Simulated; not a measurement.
# CH8OSi2: reaction (reductive elimination)

Aim: the minimum-energy path and barrier of the reaction (reductive elimination). The ends are relaxed first, then joined by a nudged elastic band. Meant to form: C2–H6; to break: Si1–C2, Si1–H6. The start is a guess near the saddle point, from which both ends are pulled out.

All numbers below are computed with an electronic-structure code (RKS PBE/def2-SVP).

**1. The structure to begin with**

Bond lengths: Si1–C2 2.070 Å, C2–H3 1.110 Å, C2–H4 1.110 Å, C2–H5 1.110 Å, Si1–H6 1.660 Å, Si1–O7 1.679 Å, O7–Si8 1.680 Å, Si8–H9 1.460 Å, Si8–H10 1.460 Å, Si8–H11 1.460 Å, Si1–H12 1.459 Å. Angles (14 of 19 angles, heavy atoms first): C2–Si1–O7 122.7°, Si1–O7–Si8 125.0°, Si1–C2–H3 76.8°, Si1–C2–H4 131.6°, Si1–C2–H5 113.2°, C2–Si1–H6 46.7°, C2–Si1–H12 122.7°, H6–Si1–O7 121.2°, O7–Si1–H12 109.5°, O7–Si8–H9 109.5°, O7–Si8–H10 109.5°, O7–Si8–H11 109.5°, H3–C2–H4 109.4°, H3–C2–H5 109.4°.

Structure file:

```xyz
12

Si    0.0000    0.0000    0.0000
C     1.1598    0.0000    1.7145
H     0.1602   -0.3092    2.0850
H     1.9274   -0.7111    2.0850
H     1.3918    1.0203    2.0850
H     1.6388    0.0000    0.2650
O    -0.7913    1.3709   -0.5594
Si   -2.4002    1.4263   -1.0396
H    -3.2124    0.6421   -0.1138
H    -2.8620    2.8114   -1.0378
H    -2.5267    0.8736   -2.3850
H    -0.6877   -1.1914   -0.4862
```

**2. Pulling towards end A**

Springs on the bonds that form and break draw the guess towards this end; the thresholds are loose.

File input.yaml:

```yaml
crystal:
  periodic: [false, false, false]
  atoms:
    - { symbol: Si, position_ang: [0.0, 0.0, 0.0] }
    - { symbol: C, position_ang: [1.1598, 0.0, 1.7145] }
    - { symbol: H, position_ang: [0.1602, -0.3092, 2.085] }
    - { symbol: H, position_ang: [1.9274, -0.7111, 2.085] }
    - { symbol: H, position_ang: [1.3918, 1.0203, 2.085] }
    - { symbol: H, position_ang: [1.6388, 0.0, 0.265] }
    - { symbol: O, position_ang: [-0.7913, 1.3709, -0.5594] }
    - { symbol: Si, position_ang: [-2.4002, 1.4263, -1.0396] }
    - { symbol: H, position_ang: [-3.2124, 0.6421, -0.1138] }
    - { symbol: H, position_ang: [-2.862, 2.8114, -1.0378] }
    - { symbol: H, position_ang: [-2.5267, 0.8736, -2.385] }
    - { symbol: H, position_ang: [-0.6877, -1.1914, -0.4862] }
basis:
  gaussian: { orbitals: def2-SVP }
hamiltonian:
  xc: pbe
relax:
  f_tol: 0.15
  max_steps: 25
  restrain:
    - { distance: [1, 5], at: 2.31, k: 30.0 }
    - { distance: [0, 1], at: 1.87, k: 30.0 }
    - { distance: [0, 5], at: 1.46, k: 30.0 }
output:
  orbitals: {}
```

On the command line:

```
$ dft run input.yaml --threads 2 --pin off --max-ram 3072MiB --backend cpu --events-out ev --progress --plain --runs-dir out
```

Output:

```text
Warning: RAYON_NUM_THREADS=2 ignored (pool sized by the plan → 2); use --threads N
The last accepted step is kept in <dir> (removed where the run ends without a failure and the disk answers)
Engine: dft, aarch64-unknown-linux-gnu
Functional definition: PBE
  parameter kappa = 0.804
  parameter beta = 0.06672455060314922
  exchange = pbe_x(kappa = kappa, mu = beta*pi^2/3)
  correlation = pbe_c(beta = beta)
1157 factors; their error is unknown
mean field evaluation 1: about -18934.7393 eV, gradient 7.4e1 eV
mean field evaluation 2: about -18892.5429 eV, gradient 1.5e2 eV
mean field evaluation 4: about -18946.1400 eV, gradient 2.1e1 eV
mean field evaluation 8: about -18947.2365 eV, gradient 3.4e-1 eV
mean field evaluation 16: about -18947.1597 eV, gradient 3.6e-4 eV
mean field -18947.15973243 eV, -696.2952773207 hartree, gradient 5.3e-5 eV, S^2 0.000000; 0 other end points of the search recorded, 0 dependent functions left out
the calculation of the forces begins
reference -18947.15977351 eV, -696.2952788304 hartree; 25, 25 occupied and 79, 79 virtual orbitals, 1157 factors
relax step   1: F+E_penalty+E_count = -18947.15973243 eV  Δ(F+E_penalty+E_count) = +0.000e0 eV  max|allowed force component| = 4.240e0 eV/Å  E_restraint = 10.40601629 eV  max|allowed force component, restraints' pulls added| = 2.644e1 eV/Å  Δτ_max = 0.0000 Å  (28 SCF iters, accepted)
  distance C 1 - H 5 = 1.5266 Å
  distance Si 0 - C 1 = 2.0699 Å
  distance Si 0 - H 5 = 1.6601 Å
these checks for a lower state are left out or cut short: starts, cluster_reference, orbital_swaps, neighbouring_geometries, increment
1157 factors; their error is unknown
mean field -18948.63555239 eV, -696.3495127037 hartree, gradient 2.4e-5 eV, S^2 0.000000; 0 other end points of the search recorded, 0 dependent functions left out
the calculation of the forces begins
reference -18948.63559355 eV, -696.3495142165 hartree; 25, 25 occupied and 79, 79 virtual orbitals, 1157 factors
relax step   2: F+E_penalty+E_count = -18948.63555239 eV  Δ(F+E_penalty+E_count) = -1.476e0 eV  max|allowed force component| = 3.414e0 eV/Å  E_restraint = 4.03252634 eV  max|allowed force component, restraints' pulls added| = 1.687e1 eV/Å  Δτ_max = 0.1949 Å  (34 SCF iters, accepted)
  distance C 1 - H 5 = 1.8353 Å
  distance Si 0 - C 1 = 2.0504 Å
  distance Si 0 - H 5 = 1.5646 Å
these checks for a lower state are left out or cut short: starts, cluster_reference, orbital_swaps, neighbouring_geometries, increment
1157 factors; their error is unknown
mean field evaluation 32: about -18949.8021 eV, gradient 2.2e-5 eV
mean field -18949.80214279 eV, -696.3923841102 hartree, gradient 2.2e-5 eV, S^2 0.000000; 0 other end points of the search recorded, 0 dependent functions left out
the calculation of the forces begins
reference -18949.80218406 eV, -696.3923856269 hartree; 25, 25 occupied and 79, 79 virtual orbitals, 1157 factors
relax step   3: F+E_penalty+E_count = -18949.80214279 eV  Δ(F+E_penalty+E_count) = -1.167e0 eV  max|allowed force component| = 3.325e0 eV/Å  E_restraint = 0.89235672 eV  max|allowed force component, restraints' pulls added| = 8.045e0 eV/Å  Δτ_max = 0.1949 Å  (29 SCF iters, accepted)
  distance C 1 - H 5 = 2.1090 Å
  distance Si 0 - C 1 = 1.9978 Å
  distance Si 0 - H 5 = 1.5123 Å
these checks for a lower state are left out or cut short: starts, cluster_reference, orbital_swaps, neighbouring_geometries, increment
1157 factors; their error is unknown
mean field -18951.02103472 eV, -696.4371775626 hartree, gradient 6.8e-6 eV, S^2 0.000000; 0 other end points of the search recorded, 0 dependent functions left out
the calculation of the forces begins
reference -18951.02107629 eV, -696.4371790904 hartree; 25, 25 occupied and 79, 79 virtual orbitals, 1157 factors
relax step   4: F+E_penalty+E_count = -18951.02103472 eV  Δ(F+E_penalty+E_count) = -1.219e0 eV  max|allowed force component| = 1.739e0 eV/Å  E_restraint = 0.04380854 eV  max|allowed force component, restraints' pulls added| = 1.924e0 eV/Å  Δτ_max = 0.1952 Å  (28 SCF iters, accepted)
  distance C 1 - H 5 = 2.2946 Å
  distance Si 0 - C 1 = 1.9106 Å
  distance Si 0 - H 5 = 1.4922 Å
these checks for a lower state are left out or cut short: starts, cluster_reference, orbital_swaps, neighbouring_geometries, increment
1157 factors; their error is unknown
mean field -18951.59817874 eV, -696.4583872140 hartree, gradient 1.1e-5 eV, S^2 0.000000; 0 other end points of the search recorded, 0 dependent functions left out
the calculation of the forces begins
reference -18951.59822019 eV, -696.4583887373 hartree; 25, 25 occupied and 79, 79 virtual orbitals, 1157 factors
relax step   5: F+E_penalty+E_count = -18951.59817874 eV  Δ(F+E_penalty+E_count) = -5.771e-1 eV  max|allowed force component| = 1.552e0 eV/Å  E_restraint = 0.03240264 eV  max|allowed force component, restraints' pulls added| = 7.152e-1 eV/Å  Δτ_max = 0.1949 Å  (27 SCF iters, accepted)
  distance C 1 - H 5 = 2.3540 Å
  distance Si 0 - C 1 = 1.8598 Å
  distance Si 0 - H 5 = 1.4708 Å
these checks for a lower state are left out or cut short: starts, cluster_reference, orbital_swaps, neighbouring_geometries, increment
1157 factors; their error is unknown
mean field -18951.67847389 eV, -696.4613380064 hartree, gradient 8.1e-6 eV, S^2 0.000000; 0 other end points of the search recorded, 0 dependent functions left out
the calculation of the forces begins
reference -18951.67851512 eV, -696.4613395216 hartree; 25, 25 occupied and 79, 79 virtual orbitals, 1157 factors
relax step   6: F+E_penalty+E_count = -18951.67847389 eV  Δ(F+E_penalty+E_count) = -8.030e-2 eV  max|allowed force component| = 1.329e0 eV/Å  E_restraint = 0.03975902 eV  max|allowed force component, restraints' pulls added| = 3.402e-1 eV/Å  Δτ_max = 0.0854 Å  (28 SCF iters, accepted)
  distance C 1 - H 5 = 2.3594 Å
  distance Si 0 - C 1 = 1.8559 Å
  distance Si 0 - H 5 = 1.4639 Å
these checks for a lower state are left out or cut short: starts, cluster_reference, orbital_swaps, neighbouring_geometries, increment
1157 factors; their error is unknown
mean field -18951.69631268 eV, -696.4619935697 hartree, gradient 8.3e-6 eV, S^2 0.000000; 0 other end points of the search recorded, 0 dependent functions left out
the calculation of the forces begins
reference -18951.69635430 eV, -696.4619950992 hartree; 25, 25 occupied and 79, 79 virtual orbitals, 1157 factors
relax step   7: F+E_penalty+E_count = -18951.69631268 eV  Δ(F+E_penalty+E_count) = -1.784e-2 eV  max|allowed force component| = 1.282e0 eV/Å  E_restraint = 0.03251388 eV  max|allowed force component, restraints' pulls added| = 1.327e-1 eV/Å  Δτ_max = 0.1433 Å  (28 SCF iters, accepted)
  distance C 1 - H 5 = 2.3548 Å
  distance Si 0 - C 1 = 1.8576 Å
  distance Si 0 - H 5 = 1.4629 Å
1157 factors; their error is unknown
mean field evaluation 64: about -18940.9095 eV, gradient 7.1e1 eV
mean field -18951.69631268 eV, -696.4619935697 hartree, gradient 8.5e-6 eV, S^2 0.000000; 1 other end points of the search recorded, 0 dependent functions left out
the calculation of the forces begins
reference -18951.69635430 eV, -696.4619950992 hartree; 25, 25 occupied and 79, 79 virtual orbitals, 1157 factors
Total energy: -18951.69635430 eV, -696.4619950992 hartree
Atom 0 at     0.234270    -0.037908     0.047718 Å, force     0.101388     0.096744     0.318587 eV/Å
Atom 1 at     0.835212     0.013987     1.804662 Å, force    -0.526026    -0.145790     0.792991 eV/Å
Atom 2 at     0.125287    -0.167015     2.631792 Å, force    -0.105210    -0.027055     0.097665 eV/Å
Atom 3 at     1.641893    -0.746913     1.866925 Å, force     0.016150     0.019929     0.024039 eV/Å
Atom 4 at     1.297166     1.008029     1.960189 Å, force     0.065420     0.046037     0.018595 eV/Å
Atom 5 at     1.604998     0.180220    -0.414524 Å, force     0.513247     0.099288    -1.281780 eV/Å
Atom 6 at    -0.782551     1.227398    -0.390591 Å, force    -0.132721    -0.116915    -0.020589 eV/Å
Atom 7 at    -2.343932     1.400490    -0.989916 Å, force     0.035011     0.038649     0.058847 eV/Å
Atom 8 at    -3.332992     0.635229    -0.144936 Å, force     0.032893     0.011232    -0.020233 eV/Å
Atom 9 at    -2.686317     2.860860    -0.945783 Å, force     0.003391    -0.003840    -0.011578 eV/Å
Atom 10 at    -2.441273     0.904173    -2.408965 Å, force     0.020540     0.004362     0.014470 eV/Å
Atom 11 at    -0.354062    -1.345651    -0.403869 Å, force    -0.024081    -0.022641     0.008986 eV/Å
Dipole moment:    -0.053621    -0.099488     0.096914 e Å
```

Wall time 15 s (2 threads of Arm Neoverse V1, shared host); peak memory 0.14 GiB.

The steps of the relaxation:

| step | energy from step 1 (eV) | largest force component (eV/Å) |
| --- | --- | --- |
| 1 | 0.0000 | 4.2400 |
| 2 | -1.4758 | 3.4140 |
| 3 | -2.6424 | 3.3255 |
| 4 | -3.8613 | 1.7391 |
| 5 | -4.4384 | 1.5517 |
| 6 | -4.5187 | 1.3286 |
| 7 | -4.5366 | 1.2818 |

Step 1 is the start. Energies and forces in the table leave out the springs, which the log lists apart; the run stops on the force with the springs' pull added.

After: Bond lengths: Si1–C2 1.858 Å, C2–H3 1.105 Å, C2–H4 1.111 Å, C2–H5 1.107 Å, Si1–H6 1.463 Å, Si1–O7 1.681 Å, O7–Si8 1.681 Å, Si8–H9 1.509 Å, Si8–H10 1.501 Å, Si8–H11 1.506 Å, Si1–H12 1.503 Å. Angles (14 of 19 angles, heavy atoms first): C2–Si1–O7 114.9°, Si1–O7–Si8 137.1°, Si1–C2–H3 119.7°, Si1–C2–H4 105.6°, Si1–C2–H5 107.0°, C2–Si1–H6 89.5°, C2–Si1–H12 115.8°, H6–Si1–O7 111.8°, O7–Si1–H12 109.9°, O7–Si8–H9 110.9°, O7–Si8–H10 107.6°, O7–Si8–H11 111.2°, H3–C2–H4 108.2°, H3–C2–H5 108.1°.

**3. Relaxing end A**

It starts where the restrained run ended.

File input.yaml:

```yaml
crystal:
  periodic: [false, false, false]
  atoms:
    - { symbol: Si, position_ang: [0.23427, -0.037908, 0.047718] }
    - { symbol: C, position_ang: [0.835212, 0.013987, 1.804662] }
    - { symbol: H, position_ang: [0.125287, -0.167015, 2.631792] }
    - { symbol: H, position_ang: [1.641893, -0.746913, 1.866925] }
    - { symbol: H, position_ang: [1.297166, 1.008029, 1.960189] }
    - { symbol: H, position_ang: [1.604998, 0.18022, -0.414524] }
    - { symbol: O, position_ang: [-0.782551, 1.227398, -0.390591] }
    - { symbol: Si, position_ang: [-2.343932, 1.40049, -0.989916] }
    - { symbol: H, position_ang: [-3.332992, 0.635229, -0.144936] }
    - { symbol: H, position_ang: [-2.686317, 2.86086, -0.945783] }
    - { symbol: H, position_ang: [-2.441273, 0.904173, -2.408965] }
    - { symbol: H, position_ang: [-0.354062, -1.345651, -0.403869] }
basis:
  gaussian: { orbitals: def2-SVP }
hamiltonian:
  xc: pbe
relax:
  f_tol: 0.03
  max_steps: 50
output:
  orbitals: {}
```

On the command line:

```
$ dft run input.yaml --threads 2 --pin off --max-ram 3072MiB --backend cpu --events-out ev --progress --plain --runs-dir out
```

Output (excerpt; [...] marks lines left out):

```text
Warning: RAYON_NUM_THREADS=2 ignored (pool sized by the plan → 2); use --threads N
[...]
[... 1 set-up line as earlier in the session ...]
[...]
1157 factors; their error is unknown
[...]
mean field -18951.69630458 eV, -696.4619932722 hartree, gradient 2.3e-5 eV, S^2 0.000000; 0 other end points of the search recorded, 0 dependent functions left out
[...]
reference -18951.69634678 eV, -696.4619948230 hartree; 25, 25 occupied and 79, 79 virtual orbitals, 1157 factors
[...]
relax step  12: F+E_penalty+E_count = -18951.99431975 eV  Δ(F+E_penalty+E_count) = +5.438e-4 eV  max|allowed force component| = 2.082e-1 eV/Å  Δτ_max = 0.1616 Å  (27 SCF iters, rejected (line search))
[...]
relax step  13: F+E_penalty+E_count = -18951.99667281 eV  Δ(F+E_penalty+E_count) = -1.809e-3 eV  max|allowed force component| = 5.946e-2 eV/Å  Δτ_max = 0.0788 Å  (27 SCF iters, accepted)
[...]
1157 factors; their error is unknown
```

**4. The log goes on: end point A relaxed**

Output, continued (excerpt; [...] marks lines left out):

```text
mean field -18951.99824228 eV, -696.4730892780 hartree, gradient 2.6e-5 eV, S^2 0.000000; 0 other end points of the search recorded, 0 dependent functions left out
[...]
reference -18951.99828461 eV, -696.4730908335 hartree; 25, 25 occupied and 79, 79 virtual orbitals, 1157 factors
[...]
Atom 8 at    -3.420292     0.389413    -0.925478 Å, force     0.012528     0.010392    -0.007782 eV/Å
Atom 9 at    -2.854186     2.741604    -0.519457 Å, force     0.000817    -0.008547    -0.007812 eV/Å
Atom 10 at    -1.913937     1.566021    -2.458072 Å, force    -0.004066     0.001309     0.020733 eV/Å
Atom 11 at    -0.474803    -1.545271     0.114128 Å, force     0.003288     0.003288    -0.001912 eV/Å
Dipole moment:     0.085080    -0.045969     0.096972 e Å
```

Wall time 39 s (2 threads of Arm Neoverse V1, shared host); peak memory 0.14 GiB.

Relaxation path:

| step | energy from step 1 (eV) | largest force component (eV/Å) |
| --- | --- | --- |
| 1 | 0.0000 | 1.2818 |
| 2 | -0.2009 | 0.3662 |
| 3 | -0.2588 | 0.2396 |
| 4 | -0.2617 | 1.0817 |
| 5 | -0.2921 | 0.0991 |
| 6 | -0.2940 | 0.0291 |
| 7 | -0.2944 | 0.0204 |
| 8 | -0.2949 | 0.0512 |
| 9 | -0.2954 | 0.0882 |
| 10 | -0.2963 | 0.0742 |
| 11 | -0.2986 | 0.0740 |
| 12x | -0.2980 | 0.2082 |
| 13 | -0.3004 | 0.0595 |
| 14 | -0.3019 | 0.0829 |
| 15 | -0.3022 | 0.1606 |
| 16 | -0.3042 | 0.0929 |
| 17 | -0.3059 | 0.0080 |
| 18 | -0.3073 | 0.0345 |
| 19x | -0.3042 | 0.2318 |
| 20x | -0.3046 | 0.1255 |
| 21 | -0.3076 | 0.0207 |

Step 1 is the start. 3 steps were tried and not accepted (12, 19, 20; marked x where the table lists them).

After: Bond lengths: Si1–C2 1.875 Å, C2–H3 1.109 Å, C2–H4 1.110 Å, C2–H5 1.109 Å, Si1–H6 1.508 Å, Si1–O7 1.680 Å, O7–Si8 1.671 Å, Si8–H9 1.508 Å, Si8–H10 1.502 Å, Si8–H11 1.508 Å, Si1–H12 1.509 Å. Angles (14 of 19 angles, heavy atoms first): C2–Si1–O7 108.6°, Si1–O7–Si8 143.2°, Si1–C2–H3 110.9°, Si1–C2–H4 110.2°, Si1–C2–H5 111.0°, C2–Si1–H6 110.5°, C2–Si1–H12 110.5°, H6–Si1–O7 109.2°, O7–Si1–H12 109.5°, O7–Si8–H9 110.7°, O7–Si8–H10 107.9°, O7–Si8–H11 111.1°, H3–C2–H4 108.2°, H3–C2–H5 108.3°.

**5. A restrained relaxation towards end B**

Springs on the bonds that form and break draw the guess towards this end; the thresholds are loose.

File input.yaml:

```yaml
crystal:
  periodic: [false, false, false]
  atoms:
    - { symbol: Si, position_ang: [0.0, 0.0, 0.0] }
    - { symbol: C, position_ang: [1.1598, 0.0, 1.7145] }
    - { symbol: H, position_ang: [0.1602, -0.3092, 2.085] }
    - { symbol: H, position_ang: [1.9274, -0.7111, 2.085] }
    - { symbol: H, position_ang: [1.3918, 1.0203, 2.085] }
    - { symbol: H, position_ang: [1.6388, 0.0, 0.265] }
    - { symbol: O, position_ang: [-0.7913, 1.3709, -0.5594] }
    - { symbol: Si, position_ang: [-2.4002, 1.4263, -1.0396] }
    - { symbol: H, position_ang: [-3.2124, 0.6421, -0.1138] }
    - { symbol: H, position_ang: [-2.862, 2.8114, -1.0378] }
    - { symbol: H, position_ang: [-2.5267, 0.8736, -2.385] }
    - { symbol: H, position_ang: [-0.6877, -1.1914, -0.4862] }
basis:
  gaussian: { orbitals: def2-SVP }
hamiltonian:
  xc: pbe
relax:
  f_tol: 0.15
  max_steps: 25
  restrain:
    - { distance: [1, 5], at: 1.11, k: 30.0 }
    - { distance: [0, 1], at: 3.07, k: 30.0 }
    - { distance: [0, 5], at: 2.66, k: 30.0 }
output:
  orbitals: {}
```

On the command line:

```
$ dft run input.yaml --threads 2 --pin off --max-ram 3072MiB --backend cpu --events-out ev --progress --plain --runs-dir out
```

Output (excerpt; [...] marks lines left out):

```text
Warning: RAYON_NUM_THREADS=2 ignored (pool sized by the plan → 2); use --threads N
[...]
[... 1 set-up line as earlier in the session ...]
[...]
1157 factors; their error is unknown
[...]
mean field -18947.15973243 eV, -696.2952773207 hartree, gradient 5.3e-5 eV, S^2 0.000000; 0 other end points of the search recorded, 0 dependent functions left out
[...]
reference -18947.15977351 eV, -696.2952788304 hartree; 25, 25 occupied and 79, 79 virtual orbitals, 1157 factors
[...]
  distance C 1 - H 5 = 1.1108 Å
  distance Si 0 - C 1 = 3.0730 Å
  distance Si 0 - H 5 = 2.6554 Å
[...]
1157 factors; their error is unknown
mean field -18950.04155786 eV, -696.4011824517 hartree, gradient 1.3e-5 eV, S^2 0.000000; 0 other end points of the search recorded, 0 dependent functions left out
[...]
reference -18950.04160065 eV, -696.4011840244 hartree; 25, 25 occupied and 79, 79 virtual orbitals, 1157 factors
```

(Continued in part 2 of 4.)
